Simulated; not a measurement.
# HgPt2: one candidate structure, part 3 of 3

Aim: relax HgPt2 from this start, cadmium chloride type (R-3m, No. 166), and see where it ends.

DFT PBE, scalar-relativistic, plane waves, PAW. The steps go on from the part before.

**4. Full relaxation**

Contents of input.yaml:

```yaml
crystal:
  lattice:
    - [1.4515615095, 0.8380594283, 7.070555051]
    - [-1.4515615095, 0.8380594283, 7.070555051]
    - [0.0, -1.6761188565, 7.070555051]
  atoms:
    - { symbol: Hg, position: [0.0, 0.0, 0.0] }
    - { symbol: Pt, position: [0.7785664063, 0.7785664063, 0.7785664063] }
    - { symbol: Pt, position: [0.2214335937, 0.2214335937, 0.2214335937] }
basis:
  ecutwfc: 420
kpoints:
  mp_grid: { grid: [18, 18, 18] }
hamiltonian:
  xc: pbe
scf:
  occupations: { method: gaussian, width: 0.1 }
output:
  forces: true
  stress: true
  eigenvalues: true
relax:
  adjacent_minimum: "off"
  f_tol: 0.01
  max_steps: 80
  cell: { stress_tol: 0.05 }
```

Run with:

```bash
dft run input.yaml --threads 1 --pin off --max-ram 2560MiB --backend cpu --events-out ev --progress --plain --runs-dir out
```

The log of the run:

```text
Warning: RAYON_NUM_THREADS=1 ignored (pool sized by the plan → 1); use --threads N
basis.fft_grid_basis auto: the FFT boxes are laid along the combinations [[1, 0, -1], [0, 1, -1], [0, 0, 1]] of the cell's own vectors, 2.903, 2.903 and 7.267 Å long. The dense box has 20×20×50 points. Along the cell's own vectors, as sized, it would have 50×50×50, 6.25 times as many. Of the 12 symmetry operations that the crystal satisfies within crystal.symmetry.tolerance (time reversal apart; of a slab, those that keep its plane) the dense box along the cell's own vectors carries 12, and the one as laid loses 8 of those. basis.fft_grid_basis: typed keeps the cell's own vectors: state it where this run's energies or levels are differenced outside the engine with another run's, or held beside a run that keeps those vectors.
Engine: dft, aarch64-unknown-linux-gnu
Pseudopotentials: kind: paw
Pseudopotential: Hg, paw, valence charge 20, recommended cutoff 420 eV (normal), Hg.paw
Pseudopotential: Pt, paw, valence charge 18, recommended cutoff 420 eV (normal), Pt.paw
Functional definition: PBE
  parameter kappa = 0.804
  parameter beta = 0.06672455060314922
  exchange = pbe_x(kappa = kappa, mu = beta*pi^2/3)
  correlation = pbe_c(beta = beta)
Crystal: 3 atoms, lattice volume = 51.608 Å³
Basis set: ecut = 420 eV, 995 PW (Γ), FFT grids on a1−a3, a2−a3, a3, exchange–correlation on 40×40×100 points (8 copies of the dense FFT grid, shifted against one another)
Bands: 34, of which v1, the nominal top of the filled ones, is band 28 counted from 1 (27 counted from 0)
Symmetry: 12 space group operations
Space group: R-3m (ITA 166), of the structure as read, at distance tolerance 3.7e-5 Å
k-points: 580 of 5832
Non-local potential: Hg, projectors of the file, l = 0: 3, l = 1: 2, l = 2: 2, l = 3: 1
Non-local potential: Pt, projectors of the file, l = 0: 3, l = 1: 2, l = 2: 2, l = 3: 1
PAW form: soft (Blöchl's): semilocal exchange-correlation on the pseudo side does not see the compensation charge
PAW one-centre angular grid: Hg, 590 points (default); XC on 64 Gauss nodes
PAW one-centre angular grid: Pt, 590 points (default); XC on 64 Gauss nodes
Initial density: superposition of atomic densities (neutral atoms: chi_scale 0, normalization atom), corrected by the library's trained network
Initial wavefunctions: pseudopotential atomic-orbital guess
Functional: x = pbe(κ = 0.804, μ = 0.2195149727645171), c = pbe(β = 0.06672455060314922)
SCF iter   1: F=—  HF=-38859.104195 eV  |F-HF|=—  |Δ(HF+E_count)|=         —  Δρ=5.28e-3  dr2=2.68e-2  ethr=1.77e-3  ⟨swp⟩=5.3  Hψ=68097  notcnv=0  defer=65
preconditioner: auto → Kerker (q_TF=auto, 2.766 Å⁻¹)  [metal: Δε(μ)=0.002 eV  Ē_g=10.348 eV  σ=0.100 eV  W_gap=0.01  n_scr=18 (ndim 8)  ℏωp=29.2 eV  f_vac=0.000  D(μ)=2.42/eV (n_scr^D=30)]
SCF iter   2: F=—  HF=-38859.105369 eV  |F-HF|=—  |Δ(HF+E_count)|=   1.17e-3  Δρ=2.86e-3  dr2=1.17e-2  ethr=4.78e-5  ⟨swp⟩=1.6  Hψ=25032  notcnv=0  defer=65
SCF iter   3: F=—  HF=-38859.104643 eV  |F-HF|=—  |Δ(HF+E_count)|=   7.26e-4  Δρ=6.00e-4  dr2=8.11e-4  ethr=2.10e-5  ⟨swp⟩=1.2  Hψ=19201  notcnv=0  defer=65
SCF iter   4: F=—  HF=-38859.104523 eV  |F-HF|=—  |Δ(HF+E_count)|=   1.20e-4  Δρ=1.84e-4  dr2=6.27e-5  ethr=1.45e-6  ⟨swp⟩=1.8  Hψ=20889  notcnv=0  defer=65
SCF iter   5: F=—  HF=-38859.104511 eV  |F-HF|=—  |Δ(HF+E_count)|=   1.20e-5  Δρ=5.44e-5  dr2=1.21e-6  ethr=1.12e-7  ⟨swp⟩=2.1  Hψ=23820  notcnv=0  defer=65
SCF iter   6: F=-38859.104512 eV  HF=-38859.104512 eV  |F-HF|=3.72e-8  |Δ(HF+E_count)|=   2.54e-7  Δρ=1.41e-5  dr2=9.71e-8  ethr=1.79e-10  ⟨swp⟩=7.6  Hψ=79429  notcnv=0
SCF 1 converged in 6 iterations: F = -38859.104512 eV  dr2 = 9.71e-8
relax step   1: F+E_penalty+E_count = -38859.10451160 eV  Δ(F+E_penalty+E_count) = +0.000e0 eV  max|allowed force component| = 2.766e-2 eV/Å  Δτ_max = 0.0000 Å  P = +0.058 GPa  Ω = 51.608 Å³  (6 SCF iters, dr2 threshold 1.00e-7 eV, accepted)
Crystal: 3 atoms, lattice volume = 51.682 Å³
Basis set: ecut = 420 eV, 1001 PW (Γ), FFT grids on a1−a3, a2−a3, a3, exchange–correlation on 40×40×100 points (8 copies of the dense FFT grid, shifted against one another)
Initial density: handed on by an earlier stage of this run
Initial wavefunctions: those handed on with the density
iter 1 solved again at ethr=6.23e-7 eV; its pass at ethr=3.10e-3 eV (dr2=3.49e-4 eV) is discarded
SCF iter   1: F=—  HF=-38859.104656 eV  |F-HF|=—  |Δ(HF+E_count)|=         —  Δρ=9.18e-4  dr2=1.60e-4  ethr=6.23e-7  ⟨swp⟩=2.0  Hψ=84760  notcnv=0
preconditioner: auto → Kerker (q_TF=auto, 2.765 Å⁻¹)  [metal: Δε(μ)=0.009 eV  Ē_g=10.332 eV  σ=0.100 eV  W_gap=0.05  n_scr=24 (ndim 8)  ℏωp=29.2 eV  f_vac=0.000  D(μ)=2.38/eV (n_scr^D=24)]
SCF iter   2: F=—  HF=-38859.104633 eV  |F-HF|=—  |Δ(HF+E_count)|=   2.31e-5  Δρ=4.75e-4  dr2=4.30e-5  ethr=2.86e-7  ⟨swp⟩=1.0  Hψ=19720  notcnv=0
SCF iter   3: F=—  HF=-38859.104625 eV  |F-HF|=—  |Δ(HF+E_count)|=   7.11e-6  Δρ=5.46e-5  dr2=1.61e-6  ethr=7.68e-8  ⟨swp⟩=2.0  Hψ=30844  notcnv=0
SCF iter   4: F=—  HF=-38859.104625 eV  |F-HF|=—  |Δ(HF+E_count)|=   3.74e-8  Δρ=1.35e-5  dr2=2.08e-7  ethr=2.88e-9  ⟨swp⟩=2.1  Hψ=28936  notcnv=0
iter 5 did not close the SCF: its close was put off for the readings that it lacked (scf_convergence_deferred on its scf_iter line)
SCF iter   5: F=-38859.104625 eV  HF=-38859.104625 eV  |F-HF|=2.73e-8  |Δ(HF+E_count)|=   2.02e-8  Δρ=3.89e-6  dr2=3.26e-8  ethr=3.72e-10  ⟨swp⟩=1.1  Hψ=20064  notcnv=0
SCF iter   6: F=-38859.104625 eV  HF=-38859.104625 eV  |F-HF|=7.35e-10  |Δ(HF+E_count)|=   4.55e-9  Δρ=1.19e-6  dr2=1.18e-9  ethr=5.83e-11  ⟨swp⟩=2.0  Hψ=56831  notcnv=0
SCF 2 converged in 6 iterations: F = -38859.104625 eV  dr2 = 1.18e-9
relax step   2: F+E_penalty+E_count = -38859.10462542 eV  Δ(F+E_penalty+E_count) = -1.138e-4 eV  max|allowed force component| = 4.404e-2 eV/Å  Δτ_max = 0.0051 Å  P = -0.101 GPa  Ω = 51.682 Å³  energy of the carried Pulay correction = -2.927e-5 eV  (6 SCF iters, dr2 threshold 1.98e-7 eV, accepted)
Crystal: 3 atoms, lattice volume = 51.631 Å³
iter 1 solved again at ethr=4.86e-8 eV; its pass at ethr=3.10e-3 eV (dr2=2.72e-5 eV) is discarded
SCF iter   1: F=—  HF=-38859.104809 eV  |F-HF|=—  |Δ(HF+E_count)|=         —  Δρ=3.77e-4  dr2=2.87e-5  ethr=4.86e-8  ⟨swp⟩=2.2  Hψ=79769  notcnv=0
preconditioner: auto → Kerker (q_TF=auto, 2.765 Å⁻¹)  [metal: Δε(μ)=0.006 eV  Ē_g=10.341 eV  σ=0.100 eV  W_gap=0.03  n_scr=24 (ndim 8)  ℏωp=29.2 eV  f_vac=0.000  D(μ)=2.37/eV (n_scr^D=24)]
SCF iter   2: F=—  HF=-38859.104804 eV  |F-HF|=—  |Δ(HF+E_count)|=   5.13e-6  Δρ=2.05e-4  dr2=8.16e-6  ethr=4.86e-8  ⟨swp⟩=1.0  Hψ=19720  notcnv=0
SCF iter   3: F=—  HF=-38859.104803 eV  |F-HF|=—  |Δ(HF+E_count)|=   1.20e-6  Δρ=2.04e-5  dr2=1.28e-7  ethr=1.46e-8  ⟨swp⟩=2.0  Hψ=25315  notcnv=0
iter 4 did not close the SCF: its close was put off for the readings that it lacked (scf_convergence_deferred on its scf_iter line)
SCF iter   4: F=-38859.104803 eV  HF=-38859.104803 eV  |F-HF|=3.62e-9  |Δ(HF+E_count)|=   1.67e-9  Δρ=4.50e-6  dr2=1.15e-8  ethr=2.28e-10  ⟨swp⟩=2.6  Hψ=32977  notcnv=0
iter 5 did not close the SCF: its close was put off for the readings that it lacked (scf_convergence_deferred on its scf_iter line)
SCF iter   5: F=-38859.104803 eV  HF=-38859.104803 eV  |F-HF|=4.37e-10  |Δ(HF+E_count)|=  7.28e-10  Δρ=1.11e-6  dr2=1.04e-9  ethr=2.05e-11  ⟨swp⟩=2.5  Hψ=28786  notcnv=0
SCF iter   6: F=-38859.104803 eV  HF=-38859.104803 eV  |F-HF|=2.18e-11  |Δ(HF+E_count)|=  1.67e-10  Δρ=2.47e-7  dr2=3.80e-11  ethr=1.85e-12  ⟨swp⟩=1.0  Hψ=49674  notcnv=0
SCF 3 converged in 6 iterations: F = -38859.104803 eV  dr2 = 3.80e-11
relax step   3: F+E_penalty+E_count = -38859.10480273 eV  Δ(F+E_penalty+E_count) = -1.773e-4 eV  max|allowed force component| = 1.834e-3 eV/Å  Δτ_max = 0.0032 Å  P = +0.039 GPa  Ω = 51.631 Å³  energy of the carried Pulay correction = -9.130e-6 eV  (6 SCF iters, dr2 threshold 1.21e-7 eV, accepted)
Initial wavefunctions: pseudopotential atomic-orbital guess (no wavefunctions were taken with the density)
iter 1 solved again at ethr=2.51e-8 eV; its pass at ethr=3.10e-3 eV (dr2=1.41e-5 eV) is discarded
SCF iter   1: F=—  HF=-38859.104816 eV  |F-HF|=—  |Δ(HF+E_count)|=         —  Δρ=8.11e-6  dr2=5.82e-9  ethr=2.51e-8  ⟨swp⟩=3.0  Hψ=118152  notcnv=0
preconditioner: auto → Kerker (q_TF=auto, 2.765 Å⁻¹)  [metal: Δε(μ)=0.005 eV  Ē_g=10.341 eV  σ=0.100 eV  W_gap=0.03  n_scr=24 (ndim 8)  ℏωp=29.2 eV  f_vac=0.000  D(μ)=2.37/eV (n_scr^D=24)]
SCF iter   2: F=—  HF=-38859.104817 eV  |F-HF|=—  |Δ(HF+E_count)|=   1.17e-6  Δρ=3.95e-6  dr2=1.13e-9  ethr=1.04e-11  ⟨swp⟩=2.4  Hψ=36338  notcnv=0
SCF iter   3: F=—  HF=-38859.104817 eV  |F-HF|=—  |Δ(HF+E_count)|=   2.10e-9  Δρ=7.93e-7  dr2=4.97e-11  ethr=2.01e-12  ⟨swp⟩=2.1  Hψ=30125  notcnv=0
iter 4 did not close the SCF: its close was put off for the readings that it lacked (scf_convergence_deferred on its scf_iter line)
SCF iter   4: F=-38859.104817 eV  HF=-38859.104817 eV  |F-HF|=1.46e-11  |Δ(HF+E_count)|=  1.09e-10  Δρ=9.91e-8  dr2=2.16e-12  ethr=1.00e-12  ⟨swp⟩=1.0  Hψ=19720  notcnv=0
iter 5 did not close the SCF: its close was put off for the readings that it lacked (scf_convergence_deferred on its scf_iter line)
SCF iter   5: F=-38859.104817 eV  HF=-38859.104817 eV  |F-HF|=2.18e-11  |Δ(HF+E_count)|=  2.18e-11  Δρ=1.68e-8  dr2=1.36e-13  ethr=1.00e-12  ⟨swp⟩=1.0  Hψ=19720  notcnv=0
iter 6 did not close the SCF: its close was put off for the readings that it lacked (scf_convergence_deferred on its scf_iter line)
SCF iter   6: F=-38859.104817 eV  HF=-38859.104817 eV  |F-HF|=7.28e-12  |Δ(HF+E_count)|=  1.46e-11  Δρ=3.84e-9  dr2=1.56e-14  ethr=1.00e-12  ⟨swp⟩=1.0  Hψ=19720  notcnv=0
iter 7 did not close the SCF: its close was put off for the readings that it lacked (scf_convergence_deferred on its scf_iter line)
SCF iter   7: F=-38859.104817 eV  HF=-38859.104817 eV  |F-HF|=0.00e0  |Δ(HF+E_count)|=  7.28e-12  Δρ=1.26e-9  dr2=2.35e-15  ethr=1.00e-12  ⟨swp⟩=1.0  Hψ=19720  notcnv=0
SCF iter   8: F=-38859.104817 eV  HF=-38859.104817 eV  |F-HF|=0.00e0  |Δ(HF+E_count)|=    0.00e0  Δρ=5.11e-10  dr2=2.54e-16  ethr=1.00e-12  ⟨swp⟩=1.2  Hψ=42708  notcnv=0
SCF 4 converged in 8 iterations: F = -38859.104817 eV  dr2 = 2.54e-16
relax step   4: F+E_penalty+E_count = -38859.10481733 eV  Δ(F+E_penalty+E_count) = -1.459e-5 eV  max|allowed force component| = 1.840e-3 eV/Å  Δτ_max = 0.0000 Å  P = +0.038 GPa  Ω = 51.631 Å³  stress off target by 3.97e-2 GPa  SCF on the basis re-selected at this cell (its energy is not comparable with the rows above)  (8 SCF iters)
basis re-selected at this cell: Δ(F+E_penalty+E_count) = -1.459e-5 eV, ΔP = -0.000 GPa vs the last step (what re-selecting the basis moved, of the pressure what is left beyond the Pulay correction that the steps carried, after the strain that the cell walked since its last selection, with what the two solves' SCF thresholds leave and, on support functions, any second-order correction that the steps lacked; it is no measure of the basis error at this ecutwfc). This SCF's stress stands 3.97e-2 GPa from its target on what of the cell is left free (relax.cell.stress_tol is 5.00e-2 GPa) and its largest allowed force component is 1.84e-3 eV/Å (relax.f_tol is 1.00e-2 eV/Å): within both
SCF converged after 8 iterations
Free energy (F): -38859.104817 eV
Harris-Foulkes:  -38859.104817 eV  (|F-HF|=0.00e0)
Internal energy: -38859.092976 eV  (E = F + TS)
E sigma→0 (E₀):  -38859.098896 eV
Entropy (-TS):   -0.011842 eV (-3.947 meV/atom)
Fermi energy:    20.425683 eV
--- Per-component energies (eV) ---
  E_band       = -628.249563
  E_kinetic    = 1877.800726
  E_local      = -5283.153160  (includes V_loc(G=0)·N_el)
  E_nonlocal   = 472.765580
  E_hartree    = 2093.948654
  E_xc         = -743.559754
  E_vxc        = -867.498664  (∫ρ·V_xc dr)
  E_paw        = -28851.576146  (= ΣΔE_a)
  E_vpaw       = -1016.062708  (= ΣTr[D̂ρ^β])
  E_aug_tail   = 0.001355  (compensation charges beyond the density's cutoff)
  E_ewald      = -8425.320231
  E_smearing   = -0.011842  (= −TS)
  E_closure    = 0.000000  (closes the sum)
  Σ components = -38859.104817   (vs F -38859.104817, Δ=0.00e0)
--- Forces (eV/Å), atoms counted from 1 ---
  atom   1  Hg     0.00000000     0.00000000    -0.00000000
  atom   2  Pt     0.00000000    -0.00000000    -0.00184047
  atom   3  Pt    -0.00000000     0.00000000     0.00184047
  max |Σ_I F_I| component: 6.51e-19 eV/Å
--- Stress (GPa, compression-positive) ---
        0.039662       0.000000       0.000000
        0.000000       0.039662      -0.000000
        0.000000      -0.000000       0.036096
  P = ⅓ Tr σ = 0.0385 GPa (0.385 kbar)
--- Band table (eV; the first three rows and the last of 580) ---
  k-point 0: bands = ["-94.8931", "-77.4738", "-77.4633", "-43.3337", "-43.3337", "-43.2962", "-31.7526", "-31.6233", "-31.6233", "-31.5968", "-31.5968", "-31.5868", "10.0471", "11.6557", "12.6307", "12.6307", "13.8270", "13.8270", "13.9305", "14.9260", "17.0567", "17.4905", "17.4905", "17.6140", "17.6948", "17.6948", "19.1412", "19.1412", "19.8389", "19.8389", "28.0007", "29.2299", "33.8862", "35.1986"]
  k-point 1: bands = ["-94.8929", "-77.4734", "-77.4631", "-43.3369", "-43.3345", "-43.2958", "-31.7512", "-31.6311", "-31.6252", "-31.6029", "-31.5981", "-31.5856", "10.1445", "11.7132", "12.6014", "12.6809", "13.6608", "13.8155", "14.1049", "14.9542", "17.0553", "17.4527", "17.5563", "17.5631", "17.6931", "17.7471", "19.1197", "19.1669", "19.8463", "19.9158", "28.0249", "29.2981", "33.9435", "35.2503"]
  k-point 2: bands = ["-94.8926", "-77.4723", "-77.4624", "-43.3461", "-43.3369", "-43.2948", "-31.7471", "-31.6518", "-31.6306", "-31.6202", "-31.6020", "-31.5842", "10.4272", "11.8718", "12.5302", "12.8281", "13.3968", "13.7823", "14.4115", "15.0363", "17.0033", "17.3489", "17.4639", "17.6843", "17.7476", "17.8951", "19.0734", "19.2847", "19.8611", "20.1089", "28.0905", "29.5013", "33.7772", "34.9570"]
  k-point 579: bands = ["-94.8931", "-77.4738", "-77.4633", "-43.3337", "-43.3337", "-43.2962", "-31.7517", "-31.6233", "-31.6233", "-31.5968", "-31.5968", "-31.5877", "10.2744", "12.1864", "12.2606", "12.6334", "12.6334", "13.8198", "13.8198", "15.1623", "17.0718", "17.6002", "17.6002", "17.6448", "17.6448", "18.9674", "18.9674", "19.5867", "19.9598", "19.9598", "23.8452", "33.6586", "34.4483", "34.9463"]
--- Relaxed structure (3 steps of the walk, 3 accepted, 1 SCFs on fresh bases) ---
  F+E_penalty+E_count = -38859.10481733 eV   max|allowed force component| = 1.840e-3 eV/Å   (the final SCF, on the basis selected at the relaxed cell)
  cell:  # Å, volume = 51.6308 Å³
    - [1.453934169284046, 0.8394292840367583, 7.050644327673701]
    - [-1.453934169284046, 0.8394292840367583, 7.050644327673701]
    - [3.080502815783468e-33, -1.6788585680236576, 7.0506443276796364]
  atoms:
    - { symbol: Hg, position: [3.407565804479228e-20, 3.407565804479218e-20, 3.407565804612257e-20] }
    - { symbol: Pt, position: [0.7786564020374733, 0.7786564020374733, 0.7786564020374733] }
    - { symbol: Pt, position: [0.2213435979625268, 0.2213435979625268, 0.22134359796252684] }
```

It took 3.5 min on 1 thread of Arm Neoverse V1, shared host; peak memory 0.92 GiB.

Step by step:

```
step  energy from step 1 (eV/cell)  largest force component (eV/Å)  pressure (GPa)  volume (Å³)
   1                        0.0000                          0.0277            0.06        51.61
   2                       -0.0001                          0.0440           -0.10        51.68
   3                       -0.0003                          0.0018            0.04        51.63
   4                       -0.0003                          0.0018            0.04        51.63
```

Step 1 is the start. Step 4 repeats the geometry before it on a plane-wave basis chosen anew for that cell, so its energy need not be comparable with the rows above.

Lengths and angles in the start's conventional setting:

|  | before | after | change |
| --- | --- | --- | --- |
| a (Å) | 2.903 | 2.908 | +0.2 % |
| b (Å) | 2.903 | 2.908 | +0.2 % |
| c (Å) | 21.212 | 21.152 | -0.3 % |
| volume (Å³/atom) | 17.20 | 17.21 | 0.0 % |
| shortest distance (Å) | 2.865 | 2.858 | -0.2 % |
| space group (0.01 Å) | R-3m | R-3m | same |

The run keeps the 12 symmetry operations of the start, so it could not have lowered the symmetry.

**5. A further run, with the input changed**

Contents of input.yaml:

```yaml
crystal:
  lattice:
    - [1.4539341693, 0.839429284, 7.0506443277]
    - [-1.4539341693, 0.839429284, 7.0506443277]
    - [0.0, -1.678858568, 7.0506443277]
  atoms:
    - { symbol: Hg, position: [0.0, 0.0, 0.0] }
    - { symbol: Pt, position: [0.778656402, 0.778656402, 0.778656402] }
    - { symbol: Pt, position: [0.221343598, 0.221343598, 0.221343598] }
basis:
  ecutwfc: 420
kpoints:
  mp_grid: { grid: [18, 18, 18] }
hamiltonian:
  xc: pbe
scf:
  occupations: { method: fixed }
  max_iter: 60
output:
  forces: true
  eigenvalues: true
  stress: true
```

Run with:

```bash
dft run input.yaml --threads 1 --pin off --max-ram 2560MiB --backend cpu --events-out ev --progress --plain --runs-dir out
```

The log of the run, shortened:

```text
Warning: RAYON_NUM_THREADS=1 ignored (pool sized by the plan → 1); use --threads N
[...]
[... 4 set-up lines as earlier in the session ...]
[...]
Crystal: 3 atoms, lattice volume = 51.631 Å³
Basis set: ecut = 420 eV, 995 PW (Γ), FFT grids on a1−a3, a2−a3, a3, exchange–correlation on 40×40×100 points (8 copies of the dense FFT grid, shifted against one another)
[...]
WARN: a fill by count may have filled part of one level: at k-index 87 the highest filled band, 20.399472 eV, and the lowest empty band, 20.399853 eV, stand 3.805e-4 eV apart, within the solve's uncertainty, 4.949e-4 eV. If they are one level, whatever splits it, however little, can move [...]
SCF converged after 7 iterations
Free energy (F): -38858.114863 eV
[...]
E sigma→0 (E₀):  -38858.114863 eV
Fermi energy:    22.154914 eV
[...]
--- Forces (eV/Å), atoms counted from 1 ---
  atom   1  Hg     0.00000000     0.00000000     0.00000000
  atom   2  Pt    -0.00000000     0.00000000     1.14094040
  atom   3  Pt     0.00000000    -0.00000000    -1.14094040
[...]
--- Stress (GPa, compression-positive) ---
        7.763979       0.000000      -0.000000
        0.000000       7.763979       0.000000
       -0.000000       0.000000      -1.235409
  P = ⅓ Tr σ = 4.7642 GPa (47.642 kbar)
--- Band table (eV; the first three rows and the last of 580) ---
[...]
```

Run time: 58 s. Hardware: 1 thread of Arm Neoverse V1, shared host; peak memory 0.85 GiB.

**6. Can this result be trusted?**

This run ends as converged, with warnings (band overlap at count, metallic iterate, unresolved pair at count). Its log warns: «a fill by count may have filled part of one level: at k-index 87 the highest filled band, 20.399472 eV, and the lowest empty band, 20.399853 eV, stand 3.805e-4 eV apart ...»

The suspect setting: scf.occupations.method is fixed; scf.occupations.width is missing. The risk: fixed occupations where they can't hold. It still converged here, which does not make the setting sound.

The way back: set scf.occupations.method to gaussian and scf.occupations.width to 0.1.

| run | ending | energy change | pressure (GPa) | gap (eV) | force (eV/Å) | cycles | time |
| --- | --- | --- | --- | --- | --- | --- | --- |
| step 4 | converged | 0 | 0.0 | 0.00 | 0.00 | - | 3.5 min |
| altered | converged | +328.0 meV/atom (σ→0) | 4.8 | 0.00 | 1.14 | 7 | 58 s |

Changing the smearing moves the energy by +328.0 meV/atom (σ→0 values), and the pressure goes from 0.0 to 4.8 GPa and the largest force goes from 0.00 to 1.14 eV/Å.

**7. Results**

What follows sums up all 3 parts. Changes of volume or cell count from the first structure of part 1.

Formation energies count from the elements, computed with the same settings in runs not shown here.

```
                          quantity                                                                        value
               cell (conventional)  a = 2.908 Å, b = 2.908 Å, c = 21.152 Å, α = 90.00°, β = 90.00°, γ = 120.00°
                       space group                                                               R-3m (No. 166)
                            volume                                                                17.21 Å³/atom
                   gap on the mesh                                                                 none (metal)
formation energy from the elements                                                               +0.126 eV/atom
```

The space group stayed R-3m, and from the first guess the volume went from 19.13 to 17.21 Å³/atom. The formation energy of +0.13 eV/atom is positive, so the elements lie lower than this structure; another structure of the compound can lie lower. Spin-orbit coupling is left out for Hg, Pt.
